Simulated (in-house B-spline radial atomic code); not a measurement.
# Bh⁴⁰⁺: excited configurations in jj coupling

Aim: the energies of several excited configurations of Bh⁴⁰⁺ above a reference configuration, each from its own self-consistent run.

Program: in-house B-spline radial atomic code version 1. Level of theory: Dirac-Hartree-Fock, average of configuration, Fermi nucleus, basis-set limit. These are calculated values, not measurements, unless marked.

### Step 1. What is computed

```
element       : bohrium (Z = 107)
charge        : +40
electrons     : 67
configuration : 1s2 2s2 2p6 3s2 3p6 3d10 4s2 4p6 4d10 4f14 5s2 5p-2 5p+3
Hamiltonian   : Dirac-Coulomb
nucleus       : Fermi, rms radius 5.973 fm
```

In configurations, a minus sign after the shell means j = l − 1/2 and a plus sign j = l + 1/2; the count of electrons follows.

The configuration is taken from the isoelectronic series, and need not be the lowest at this charge.

The run's settings:

```ini
Z = 107
electrons = 67.0
configuration = 1s2 2s2 2p6 3s2 3p6 3d10 4s2 4p6 4d10 4f14 5s2 5p-2 5p+3
hamiltonian = dirac
method = hf
spin_polarised = False
nucleus = fermi
rms_radius = 5.973322202599964
mass_number = 270
atomic_mass = 270.133366
speed_of_light = 137.035999084
```

From the earlier run of the reference: total energy -40971.467967 hartree. Levels, eight at most:

```csv
orbital,occupation,energy (eV),<r> (bohr)
4p3/2,4,-3092.69,0.2813
4d3/2,4,-2737.54,0.2726
4d5/2,6,-2636.31,0.2831
4f5/2,6,-2176.51,0.2612
4f7/2,8,-2147.06,0.2660
5s1/2,2,-1863.09,0.4681
5p1/2,2,-1753.81,0.4728
5p3/2,3,-1559.02,0.5300
```

### Step 2. Configuration 1s2 2s2 2p6 3s2 3p6 3d10 4s2 4p6 4d10 4f14 5s2 5p-2 5p+2 5g+1

Settings: those of step 1 with these lines changed.

```diff
@@ -2,3 +2,3 @@
 electrons = 67.0
-configuration = 1s2 2s2 2p6 3s2 3p6 3d10 4s2 4p6 4d10 4f14 5s2 5p-2 5p+3
+configuration = 1s2 2s2 2p6 3s2 3p6 3d10 4s2 4p6 4d10 4f14 5s2 5p-2 5p+2 5g+1
 hamiltonian = dirac
```

Results of the run (chosen fields of its result record, rounded):

```text
status: converged
iterations: 9
energy [hartree]: {"total": -40950.3603623, "kinetic": 55946.1188302, "nuclear": -107471.111789, "coulomb": 11133.6163451, "exact_exchange": -558.983748474}
breit [hartree]: {"gaunt": 73.46704, "retardation": -7.498633, "frequency_dependence": -2.061223}
qed [hartree]: {"self_energy": 68.23661, "uehling": -22.2161, "wichmann_kroll": 1.3639}
recoil [hartree]: 0.0429396
total_with_corrections [hartree]: -40839.0258239
orbitals [hartree, bohr; first row names the columns]:
  - ["name", "occ", "eps", "<r>"]
  - ["1s1/2", 2.0, -6308.6182, 0.010697]
  - ["2s1/2", 2.0, -1303.5983, 0.04392]
  - ["2p1/2", 2.0, -1265.8135, 0.034594]
  - ["2p3/2", 4.0, -957.06638, 0.047057]
  - ["3s1/2", 2.0, -385.52511, 0.11545]
  - ["3p1/2", 2.0, -367.97782, 0.10732]
  - ["3p3/2", 4.0, -293.21139, 0.12933]
  - ["3d3/2", 4.0, -266.45504, 0.11065]
  - ["3d5/2", 6.0, -253.01365, 0.11679]
  - ["4s1/2", 2.0, -143.71616, 0.24661]
  - ["4p1/2", 2.0, -135.33513, 0.24252]
  - ["4p3/2", 4.0, -113.74395, 0.28121]
  - ["4d3/2", 4.0, -100.72238, 0.27244]
  - ["4d5/2", 6.0, -97.004627, 0.28291]
  - ["4f5/2", 6.0, -80.113106, 0.26094]
  - ["4f7/2", 8.0, -79.052403, 0.26589]
  - ["5s1/2", 2.0, -68.391059, 0.46756]
  - ["5p1/2", 2.0, -64.46299, 0.47242]
  - ["5p3/2", 2.0, -57.335786, 0.52976]
  - ["5g9/2", 1.0, -36.175607, 0.58009]
sum_r [bohr^k]: {"-1": 1004.96, "1": 14.57551, "2": 4.937614}
energy_minus_base [hartree]: 21.1076051
energy_minus_base_with_corrections [hartree]: 21.0357834
```

It took 0.95 s on 1 thread, shared host.

energy_minus_base is the energy less that of the reference run.

### Step 3. Run with 1s2 2s2 2p6 3s2 3p6 3d10 4s2 4p6 4d-3 4d+6 4f14 5s2 5p-2 5p+3 7p+1

Settings: those of step 2 with these lines changed.

```diff
@@ -2,3 +2,3 @@
 electrons = 67.0
-configuration = 1s2 2s2 2p6 3s2 3p6 3d10 4s2 4p6 4d10 4f14 5s2 5p-2 5p+2 5g+1
+configuration = 1s2 2s2 2p6 3s2 3p6 3d10 4s2 4p6 4d-3 4d+6 4f14 5s2 5p-2 5p+3 7p+1
 hamiltonian = dirac
```

Results of the run:

```text
status: converged
iterations: 9
energy [hartree]: {"total": -40895.3457325, "kinetic": 55891.7260534, "nuclear": -107238.729251, "coulomb": 11005.3326047, "exact_exchange": -553.67514005}
breit [hartree]: {"gaunt": 73.41092, "retardation": -7.497869, "frequency_dependence": -2.075898}
qed [hartree]: {"self_energy": 68.2693, "uehling": -22.21974, "wichmann_kroll": 1.364149}
recoil [hartree]: 0.04301136
total_with_corrections [hartree]: -40784.051856
orbitals [hartree, bohr; first row names the columns]:
  - ["name", "occ", "eps", "<r>"]
  - ["1s1/2", 2.0, -6310.8663, 0.010697]
  - ["2s1/2", 2.0, -1305.9278, 0.043918]
  - ["2p1/2", 2.0, -1268.0836, 0.034592]
  - ["2p3/2", 4.0, -959.42507, 0.047054]
  - ["3s1/2", 2.0, -387.69101, 0.11542]
  - ["3p1/2", 2.0, -370.12849, 0.10729]
  - ["3p3/2", 4.0, -295.36478, 0.12927]
  - ["3d3/2", 4.0, -268.54482, 0.11073]
  - ["3d5/2", 6.0, -255.19509, 0.11673]
  - ["4s1/2", 2.0, -145.51048, 0.24608]
  - ["4p1/2", 2.0, -136.92202, 0.24196]
  - ["4p3/2", 4.0, -115.47136, 0.28029]
  - ["4d3/2", 3.0, -102.45794, 0.27129]
  - ["4d5/2", 6.0, -98.733448, 0.28168]
  - ["4f5/2", 6.0, -81.77287, 0.25941]
  - ["4f7/2", 8.0, -80.837009, 0.26421]
  - ["5s1/2", 2.0, -69.676622, 0.46478]
  - ["5p1/2", 2.0, -65.624459, 0.46926]
  - ["5p3/2", 3.0, -58.344595, 0.52535]
  - ["7p3/2", 1.0, -24.290473, 1.2531]
sum_r [bohr^k]: {"-1": 1002.788, "1": 15.44106, "2": 6.486821}
energy_minus_base [hartree]: 76.1222349
energy_minus_base_with_corrections [hartree]: 76.0097513
```

Wall time 0.95 s (1 thread, shared host).

### Step 4. 1s2 2s2 2p6 3s2 3p6 3d10 4s2 4p6 4d-4 4d+5 4f14 5s2 5p-2 5p+3 9p-1

Settings: those of step 3 with these lines changed.

```diff
@@ -2,3 +2,3 @@
 electrons = 67.0
-configuration = 1s2 2s2 2p6 3s2 3p6 3d10 4s2 4p6 4d-3 4d+6 4f14 5s2 5p-2 5p+3 7p+1
+configuration = 1s2 2s2 2p6 3s2 3p6 3d10 4s2 4p6 4d-4 4d+5 4f14 5s2 5p-2 5p+3 9p-1
 hamiltonian = dirac
```

Results of the run:

```text
status: converged
iterations: 9
energy [hartree]: {"total": -40888.9696046, "kinetic": 55894.8699248, "nuclear": -107215.433783, "coulomb": 10985.3836698, "exact_exchange": -553.789416115}
breit [hartree]: {"gaunt": 73.45521, "retardation": -7.495882, "frequency_dependence": -2.069965}
qed [hartree]: {"self_energy": 68.25973, "uehling": -22.22048, "wichmann_kroll": 1.364202}
recoil [hartree]: 0.04297335
total_with_corrections [hartree]: -40777.6338057
orbitals [hartree, bohr; first row names the columns]:
  - ["name", "occ", "eps", "<r>"]
  - ["1s1/2", 2.0, -6311.0889, 0.010697]
  - ["2s1/2", 2.0, -1306.1817, 0.043919]
  - ["2p1/2", 2.0, -1268.4, 0.034594]
  - ["2p3/2", 4.0, -959.63287, 0.047054]
  - ["3s1/2", 2.0, -387.98366, 0.11543]
  - ["3p1/2", 2.0, -370.45412, 0.10729]
  - ["3p3/2", 4.0, -295.64507, 0.12927]
  - ["3d3/2", 4.0, -268.94225, 0.1106]
  - ["3d5/2", 6.0, -255.4279, 0.11687]
  - ["4s1/2", 2.0, -145.82788, 0.2461]
  - ["4p1/2", 2.0, -137.51181, 0.242]
  - ["4p3/2", 4.0, -115.66589, 0.28038]
  - ["4d3/2", 4.0, -102.8148, 0.27141]
  - ["4d5/2", 5.0, -99.034152, 0.28161]
  - ["4f5/2", 6.0, -82.247191, 0.25951]
  - ["4f7/2", 8.0, -81.046069, 0.2642]
  - ["5s1/2", 2.0, -69.993609, 0.46475]
  - ["5p1/2", 2.0, -65.975058, 0.46896]
  - ["5p3/2", 3.0, -58.645445, 0.52535]
  - ["9p1/2", 1.0, -14.212118, 2.1474]
sum_r [bohr^k]: {"-1": 1002.57, "1": 16.32574, "2": 9.867759}
energy_minus_base [hartree]: 82.4983628
energy_minus_base_with_corrections [hartree]: 82.4278016
```

It took 1.8 s on 1 thread, shared host.

### Step 5. Run with 1s2 2s2 2p6 3s2 3p6 3d10 4s2 4p6 4d10 4f-6 4f+7 5s2 5p-1 5p+4 8p+1

Settings: those of step 4 with these lines changed.

```diff
@@ -2,3 +2,3 @@
 electrons = 67.0
-configuration = 1s2 2s2 2p6 3s2 3p6 3d10 4s2 4p6 4d-4 4d+5 4f14 5s2 5p-2 5p+3 9p-1
+configuration = 1s2 2s2 2p6 3s2 3p6 3d10 4s2 4p6 4d10 4f-6 4f+7 5s2 5p-1 5p+4 8p+1
 hamiltonian = dirac
```

Results of the run:

```text
status: converged
iterations: 9
energy [hartree]: {"total": -40903.217879, "kinetic": 55885.4918654, "nuclear": -107214.367063, "coulomb": 10979.9871853, "exact_exchange": -554.329867004}
breit [hartree]: {"gaunt": 73.47645, "retardation": -7.51216, "frequency_dependence": -2.089151}
qed [hartree]: {"self_energy": 68.25584, "uehling": -22.20865, "wichmann_kroll": 1.363366}
recoil [hartree]: 0.04309727
total_with_corrections [hartree]: -40791.8890858
orbitals [hartree, bohr; first row names the columns]:
  - ["name", "occ", "eps", "<r>"]
  - ["1s1/2", 2.0, -6310.9681, 0.010697]
  - ["2s1/2", 2.0, -1306.0488, 0.043922]
  - ["2p1/2", 2.0, -1268.1629, 0.034599]
  - ["2p3/2", 4.0, -959.55159, 0.04706]
  - ["3s1/2", 2.0, -388.14994, 0.11544]
  - ["3p1/2", 2.0, -370.55308, 0.10733]
  - ["3p3/2", 4.0, -295.82275, 0.12927]
  - ["3d3/2", 4.0, -269.07062, 0.11065]
  - ["3d5/2", 6.0, -255.57008, 0.11674]
  - ["4s1/2", 2.0, -146.04069, 0.24595]
  - ["4p1/2", 2.0, -137.60493, 0.24219]
  - ["4p3/2", 4.0, -115.92436, 0.27974]
  - ["4d3/2", 4.0, -102.9143, 0.27107]
  - ["4d5/2", 6.0, -99.071134, 0.28156]
  - ["4f5/2", 6.0, -82.404854, 0.25903]
  - ["4f7/2", 7.0, -81.276634, 0.26389]
  - ["5s1/2", 2.0, -69.97278, 0.46471]
  - ["5p1/2", 1.0, -66.062747, 0.46833]
  - ["5p3/2", 4.0, -58.60866, 0.52525]
  - ["8p3/2", 1.0, -17.713585, 1.7212]
sum_r [bohr^k]: {"-1": 1002.56, "1": 15.96253, "2": 8.095907}
energy_minus_base [hartree]: 68.2500884
energy_minus_base_with_corrections [hartree]: 68.1725215
```

Wall time 0.97 s (1 thread, shared host).

### Step 6. Configuration 1s2 2s2 2p6 3s2 3p6 3d10 4s2 4p6 4d-4 4d+5 4f14 5s2 5p-1 5p+4 7f+1

Settings: those of step 5 with these lines changed.

```diff
@@ -2,3 +2,3 @@
 electrons = 67.0
-configuration = 1s2 2s2 2p6 3s2 3p6 3d10 4s2 4p6 4d10 4f-6 4f+7 5s2 5p-1 5p+4 8p+1
+configuration = 1s2 2s2 2p6 3s2 3p6 3d10 4s2 4p6 4d-4 4d+5 4f14 5s2 5p-1 5p+4 7f+1
 hamiltonian = dirac
```

Results of the run:

```text
status: converged
iterations: 9
energy [hartree]: {"total": -40887.6859523, "kinetic": 55866.8325489, "nuclear": -107194.910465, "coulomb": 10993.8183137, "exact_exchange": -553.426350087}
breit [hartree]: {"gaunt": 73.37899, "retardation": -7.495478, "frequency_dependence": -2.085399}
qed [hartree]: {"self_energy": 68.24797, "uehling": -22.20942, "wichmann_kroll": 1.363409}
recoil [hartree]: 0.04308835
total_with_corrections [hartree]: -40776.4427964
orbitals [hartree, bohr; first row names the columns]:
  - ["name", "occ", "eps", "<r>"]
  - ["1s1/2", 2.0, -6311.152, 0.010697]
  - ["2s1/2", 2.0, -1306.0988, 0.043918]
  - ["2p1/2", 2.0, -1268.2815, 0.034595]
  - ["2p3/2", 4.0, -959.55525, 0.047052]
  - ["3s1/2", 2.0, -387.85879, 0.11542]
  - ["3p1/2", 2.0, -370.27881, 0.1073]
  - ["3p3/2", 4.0, -295.53243, 0.12925]
  - ["3d3/2", 4.0, -268.79883, 0.1106]
  - ["3d5/2", 6.0, -255.30529, 0.11686]
  - ["4s1/2", 2.0, -145.6992, 0.24604]
  - ["4p1/2", 2.0, -137.30311, 0.24229]
  - ["4p3/2", 4.0, -115.55397, 0.27993]
  - ["4d3/2", 4.0, -102.64927, 0.27125]
  - ["4d5/2", 5.0, -98.903856, 0.28157]
  - ["4f5/2", 6.0, -82.092045, 0.2594]
  - ["4f7/2", 8.0, -80.912794, 0.26415]
  - ["5s1/2", 2.0, -69.786582, 0.46502]
  - ["5p1/2", 1.0, -65.884217, 0.46861]
  - ["5p3/2", 4.0, -58.433157, 0.52564]
  - ["7f7/2", 1.0, -20.194829, 1.383]
sum_r [bohr^k]: {"-1": 1002.378, "1": 15.61567, "2": 6.950541}
energy_minus_base [hartree]: 83.7820151
energy_minus_base_with_corrections [hartree]: 83.6188109
```

Run time: 0.95 s. Hardware: 1 thread, shared host.

### Step 7. Configuration 1s2 2s2 2p6 3s2 3p6 3d10 4s2 4p6 4d10 4f14 5s2 5p-1 5p+4

Settings: those of step 6 with these lines changed.

```diff
@@ -2,3 +2,3 @@
 electrons = 67.0
-configuration = 1s2 2s2 2p6 3s2 3p6 3d10 4s2 4p6 4d-4 4d+5 4f14 5s2 5p-1 5p+4 7f+1
+configuration = 1s2 2s2 2p6 3s2 3p6 3d10 4s2 4p6 4d10 4f14 5s2 5p-1 5p+4
 hamiltonian = dirac
```

Results of the run:

```text
status: converged
iterations: 9
energy [hartree]: {"total": -40964.375948, "kinetic": 55940.0353325, "nuclear": -107480.345709, "coulomb": 11136.4268141, "exact_exchange": -560.492385223}
breit [hartree]: {"gaunt": 73.48635, "retardation": -7.513078, "frequency_dependence": -2.085777}
qed [hartree]: {"self_energy": 68.24038, "uehling": -22.20524, "wichmann_kroll": 1.363156}
recoil [hartree]: 0.04307742
total_with_corrections [hartree]: -40853.0470812
orbitals [hartree, bohr; first row names the columns]:
  - ["name", "occ", "eps", "<r>"]
  - ["1s1/2", 2.0, -6308.4373, 0.010697]
  - ["2s1/2", 2.0, -1303.417, 0.043921]
  - ["2p1/2", 2.0, -1265.5575, 0.034597]
  - ["2p3/2", 4.0, -956.91031, 0.047058]
  - ["3s1/2", 2.0, -385.46416, 0.11546]
  - ["3p1/2", 2.0, -367.84864, 0.10735]
  - ["3p3/2", 4.0, -293.18591, 0.12933]
  - ["3d3/2", 4.0, -266.36113, 0.11067]
  - ["3d5/2", 6.0, -252.94719, 0.11682]
  - ["4s1/2", 2.0, -143.78645, 0.24658]
  - ["4p1/2", 2.0, -135.31, 0.24288]
  - ["4p3/2", 4.0, -113.84728, 0.2808]
  - ["4d3/2", 4.0, -100.74615, 0.27241]
  - ["4d5/2", 6.0, -97.056564, 0.28295]
  - ["4f5/2", 6.0, -80.142045, 0.26101]
  - ["4f7/2", 8.0, -79.075677, 0.26591]
  - ["5s1/2", 2.0, -68.538722, 0.46818]
  - ["5p1/2", 1.0, -64.64168, 0.47221]
  - ["5p3/2", 4.0, -57.349214, 0.53005]
sum_r [bohr^k]: {"-1": 1005.046, "1": 14.58477, "2": 4.942389}
energy_minus_base [hartree]: 7.09201942
energy_minus_base_with_corrections [hartree]: 7.01452608
```

Wall time 0.78 s (1 thread, shared host).

### Step 8. The excitation energies

| net move | configuration | energy above the reference (eV) | with Breit, QED, recoil (eV) | largest <r> (bohr) |
| --- | --- | --- | --- | --- |
| 5p1/2 → 5p3/2 | 1s2 2s2 2p6 3s2 3p6 3d10 4s2 4p6 4d10 4f14 5s2 5p-1 5p+4 | 192.98 | 190.87 | 0.530 |
| 5p3/2 → 5g9/2 | 1s2 2s2 2p6 3s2 3p6 3d10 4s2 4p6 4d10 4f14 5s2 5p-2 5p+2 5g+1 | 574.37 | 572.41 | 0.580 |
| 4f7/2, 5p1/2 → 5p3/2, 8p3/2 | 1s2 2s2 2p6 3s2 3p6 3d10 4s2 4p6 4d10 4f-6 4f+7 5s2 5p-1 5p+4 8p+1 | 1857.18 | 1855.07 | 1.72 |
| 4d3/2 → 7p3/2 | 1s2 2s2 2p6 3s2 3p6 3d10 4s2 4p6 4d-3 4d+6 4f14 5s2 5p-2 5p+3 7p+1 | 2071.39 | 2068.33 | 1.25 |
| 4d5/2 → 9p1/2 | 1s2 2s2 2p6 3s2 3p6 3d10 4s2 4p6 4d-4 4d+5 4f14 5s2 5p-2 5p+3 9p-1 | 2244.89 | 2242.97 | 2.15 |
| 4d5/2, 5p1/2 → 5p3/2, 7f7/2 | 1s2 2s2 2p6 3s2 3p6 3d10 4s2 4p6 4d-4 4d+5 4f14 5s2 5p-1 5p+4 7f+1 | 2279.82 | 2275.38 | 1.38 |

At the bottom stands 5p1/2 → 5p3/2 (192.98 eV), at the top 4d5/2, 5p1/2 → 5p3/2, 7f7/2 (2279.82 eV). 4 of them lie more than 2 % above the ionisation threshold that Koopmans' theorem gives (1559.02 eV), where such states can decay by emitting an electron. Two partly filled shells share a symmetry and can mix in the average, which may lower the energy, for: 4d3/2 → 7p3/2. These are averages over configurations, without correlation, not spectroscopic levels.
